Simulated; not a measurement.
**Molecular dynamics of Fe₂P₂H₁₁N₂O₁₀, charge -1**

Input file:

```yaml
accuracy: low
crystal:
  lattice:
    - [4.859089, 0.0, 0.0]
    - [0.109651, 5.704065, 0.0]
    - [0.027365, 0.007876, 9.035981]
  atoms:
    - { symbol: Fe, position: [0.007484, 0.000732, 0.022518], spin: 2.5 }
    - { symbol: Fe, position: [0.503721, 0.50064, 0.977015], spin: 2.5 }
    - { symbol: H, position: [0.809482, 0.500012, 0.455859] }
    - { symbol: H, position: [0.308059, 0.000384, 0.544692] }
    - { symbol: H, position: [0.951089, 0.001598, 0.548919] }
    - { symbol: H, position: [0.624831, 0.348761, 0.584132] }
    - { symbol: H, position: [0.622212, 0.64761, 0.586328] }
    - { symbol: H, position: [0.122695, 0.148521, 0.414715] }
    - { symbol: H, position: [0.126127, 0.849748, 0.416065] }
    - { symbol: H, position: [0.083493, 0.361224, 0.806985] }
    - { symbol: H, position: [0.06245, 0.635875, 0.810391] }
    - { symbol: H, position: [0.568723, 0.136527, 0.189036] }
    - { symbol: H, position: [0.580375, 0.861688, 0.191019] }
    - { symbol: P, position: [0.073654, 0.500907, 0.195917] }
    - { symbol: P, position: [0.576306, 0.998526, 0.804581] }
    - { symbol: "N", position: [0.627696, 0.499858, 0.520114] }
    - { symbol: "N", position: [0.127446, 0.999812, 0.480396] }
    - { symbol: O, position: [0.764522, 0.502794, 0.16616] }
    - { symbol: O, position: [0.266174, 0.002855, 0.834638] }
    - { symbol: O, position: [0.126683, 0.500694, 0.365834] }
    - { symbol: O, position: [0.628116, 0.0074, 0.634464] }
    - { symbol: O, position: [0.194089, 0.503078, 0.796633] }
    - { symbol: O, position: [0.695032, 0.00075, 0.203961] }
    - { symbol: O, position: [0.225138, 0.285009, 0.120792] }
    - { symbol: O, position: [0.216538, 0.718564, 0.122095] }
    - { symbol: O, position: [0.722468, 0.210114, 0.882587] }
    - { symbol: O, position: [0.721858, 0.774445, 0.872576] }
magnetization:
  spin_polarized: true
total_charge: -1
basis:
  ecutwfc: 420.0
kpoints:
  mp_grid: { grid: [2, 2, 1] }
hamiltonian:
  xc: pbe
scf:
  occupations: { method: fermi_dirac, width: 0.05 }
  lower_state_search: "off"
  max_iter: 90
md:
  timestep: 1.5
  n_steps: 30
  ensemble: nvt_nose_hoover
  temperature: 1500.0
  initial_velocities: maxwell_boltzmann
  seed: 113196
  nose_hoover: { tau: 200.0, chain_length: 3 }
```

Run as:

```bash
$ dft run input.yaml --threads 1 --pin off --max-ram 3072MiB --backend cpu --events-out ev --progress --plain --runs-dir out
```

It starts from an unrelaxed structure (largest force component 2.74 eV/Å).

Output, in part (step lines):

```
md step     0: t =     0.00 fs  T =  1500.0 K  F+E_penalty+E_count = -17090.11030211 eV  E_kin = 5.041140 eV  conserved = -17085.06916215 eV  (54 SCF iters)
md step     1: t =     1.50 fs  T =  1369.9 K  F+E_penalty+E_count = -17089.60707148 eV  E_kin = 4.604001 eV  conserved = -17085.00307571 eV  (21 SCF iters)
md step     2: t =     3.00 fs  T =  1151.5 K  F+E_penalty+E_count = -17088.82843223 eV  E_kin = 3.869974 eV  conserved = -17084.95851252 eV  (17 SCF iters)
md step     3: t =     4.50 fs  T =  1031.2 K  F+E_penalty+E_count = -17088.43868916 eV  E_kin = 3.465734 eV  conserved = -17084.97314312 eV  (18 SCF iters)
md step     4: t =     6.00 fs  T =   977.4 K  F+E_penalty+E_count = -17088.26345838 eV  E_kin = 3.284649 eV  conserved = -17084.97923797 eV  (20 SCF iters)
md step     5: t =     7.50 fs  T =   955.7 K  F+E_penalty+E_count = -17088.19930317 eV  E_kin = 3.212015 eV  conserved = -17084.98807599 eV  (18 SCF iters)
md step     6: t =     9.00 fs  T =   995.2 K  F+E_penalty+E_count = -17088.29327842 eV  E_kin = 3.344544 eV  conserved = -17084.95001675 eV  (19 SCF iters)
md step     7: t =    10.50 fs  T =  1067.8 K  F+E_penalty+E_count = -17088.66343335 eV  E_kin = 3.588566 eV  conserved = -17085.07680367 eV  (19 SCF iters)
md step     8: t =    12.00 fs  T =   931.7 K  F+E_penalty+E_count = -17088.09710188 eV  E_kin = 3.131208 eV  conserved = -17084.96857660 eV  (18 SCF iters)
md step     9: t =    13.50 fs  T =   825.2 K  F+E_penalty+E_count = -17087.73091936 eV  E_kin = 2.773323 eV  conserved = -17084.96106087 eV  (22 SCF iters)
md step    10: t =    15.00 fs  T =   847.9 K  F+E_penalty+E_count = -17087.83162943 eV  E_kin = 2.849554 eV  conserved = -17084.98642492 eV  (19 SCF iters)
md step    11: t =    16.50 fs  T =   866.6 K  F+E_penalty+E_count = -17087.93955478 eV  E_kin = 2.912432 eV  conserved = -17085.03252108 eV  (17 SCF iters)
md step    12: t =    18.00 fs  T =   771.9 K  F+E_penalty+E_count = -17087.50529864 eV  E_kin = 2.594326 eV  conserved = -17084.91750529 eV  (17 SCF iters)
md step    13: t =    19.50 fs  T =   877.7 K  F+E_penalty+E_count = -17088.03264576 eV  E_kin = 2.949630 eV  conserved = -17085.09084254 eV  (15 SCF iters)
md step    14: t =    21.00 fs  T =   908.3 K  F+E_penalty+E_count = -17088.09513213 eV  E_kin = 3.052494 eV  conserved = -17085.05200671 eV  (15 SCF iters)
md step    15: t =    22.50 fs  T =   819.4 K  F+E_penalty+E_count = -17087.72376261 eV  E_kin = 2.753750 eV  conserved = -17084.98100348 eV  (15 SCF iters)
md step    16: t =    24.00 fs  T =   859.3 K  F+E_penalty+E_count = -17087.89215636 eV  E_kin = 2.887815 eV  conserved = -17085.01705297 eV  (15 SCF iters)
md step    17: t =    25.50 fs  T =   929.6 K  F+E_penalty+E_count = -17088.17950153 eV  E_kin = 3.124241 eV  conserved = -17085.06995087 eV  (17 SCF iters)
md step    18: t =    27.00 fs  T =   838.6 K  F+E_penalty+E_count = -17087.82593722 eV  E_kin = 2.818218 eV  conserved = -17085.02449655 eV  (19 SCF iters)
md step    19: t =    28.50 fs  T =   792.5 K  F+E_penalty+E_count = -17087.66886482 eV  E_kin = 2.663552 eV  conserved = -17085.02415336 eV  (15 SCF iters)
md step    20: t =    30.00 fs  T =   837.5 K  F+E_penalty+E_count = -17087.86099416 eV  E_kin = 2.814760 eV  conserved = -17085.06728248 eV  (14 SCF iters)
md step    21: t =    31.50 fs  T =   803.6 K  F+E_penalty+E_count = -17087.67686019 eV  E_kin = 2.700556 eV  conserved = -17084.99971594 eV  (14 SCF iters)
md step    22: t =    33.00 fs  T =   882.3 K  F+E_penalty+E_count = -17087.94950974 eV  E_kin = 2.965229 eV  conserved = -17085.01027026 eV  (14 SCF iters)
md step    23: t =    34.50 fs  T =  1056.0 K  F+E_penalty+E_count = -17088.58616448 eV  E_kin = 3.548942 eV  conserved = -17085.06632764 eV  (14 SCF iters)
md step    24: t =    36.00 fs  T =  1091.8 K  F+E_penalty+E_count = -17088.70778239 eV  E_kin = 3.669274 eV  conserved = -17085.07119314 eV  (14 SCF iters)
md step    25: t =    37.50 fs  T =  1077.2 K  F+E_penalty+E_count = -17088.57346220 eV  E_kin = 3.620256 eV  conserved = -17084.98962287 eV  (14 SCF iters)
md step    26: t =    39.00 fs  T =  1125.1 K  F+E_penalty+E_count = -17088.80828366 eV  E_kin = 3.781096 eV  conserved = -17085.06751391 eV  (14 SCF iters)
md step    27: t =    40.50 fs  T =  1014.3 K  F+E_penalty+E_count = -17088.39241301 eV  E_kin = 3.408801 eV  conserved = -17085.02784580 eV  (15 SCF iters)
md step    28: t =    42.00 fs  T =   882.7 K  F+E_penalty+E_count = -17087.89935002 eV  E_kin = 2.966417 eV  conserved = -17084.98075182 eV  (16 SCF iters)
md step    29: t =    43.50 fs  T =   880.9 K  F+E_penalty+E_count = -17087.93249440 eV  E_kin = 2.960608 eV  conserved = -17085.02317815 eV  (15 SCF iters)
md step    30: t =    45.00 fs  T =   881.0 K  F+E_penalty+E_count = -17087.96393757 eV  E_kin = 2.960715 eV  conserved = -17085.05812672 eV  (16 SCF iters)
```

All steps were run. The conserved energy wandered by up to 5.6 meV per atom (net 0.4 meV per atom), which is poor conservation. The mean temperature of the second half is 38 % below the set value. A step of 1.5 fs is long for free X–H stretches (periods near 10 fs) and can bias their spread and the temperature. A run of 0.045 ps of so small a system gives no equilibrium averages. No Hubbard correction was used and the magnetic state wasn't searched. Limits of this set-up: coarse k mesh, low accuracy level, charged cell in a uniform background, uncorrected.

Mean squared displacements from the first frame to the last, about the centre of mass: Fe 0.11 Å², H 0.64 Å², P 0.04 Å², N 0.14 Å², O 0.11 Å².

Last frame:

```xyz
27
Lattice="4.8591 0.0000 0.0000 0.1097 5.7041 0.0000 0.0274 0.0079 9.0360" Properties=species:S:1:pos:R:3
Fe -0.038 0.249 0.386
Fe 2.659 2.674 8.556
H 2.936 3.909 4.490
H 1.463 0.199 5.022
H 4.627 0.048 5.242
H 2.224 2.627 5.171
H 3.632 2.448 4.417
H 0.381 1.061 3.905
H 0.712 5.212 3.692
H 0.278 2.016 7.318
H 0.367 3.500 7.209
H 2.784 0.478 1.601
H 3.340 4.624 1.448
P 0.387 2.989 1.780
P 3.045 5.514 7.175
N 3.170 3.062 5.087
N 0.625 5.890 4.516
O 3.672 2.902 1.460
O 1.562 -0.166 7.734
O 0.739 2.567 3.161
O 2.909 0.178 5.764
O 0.973 2.713 7.235
O 3.388 -0.140 2.045
O 1.105 1.942 0.677
O 0.882 4.365 1.481
O 3.636 1.037 8.005
O 3.618 4.184 7.641
```

Time of the run: 10 min on 1 thread of Arm Neoverse V1 (shared host), peak memory 0.66 GiB.
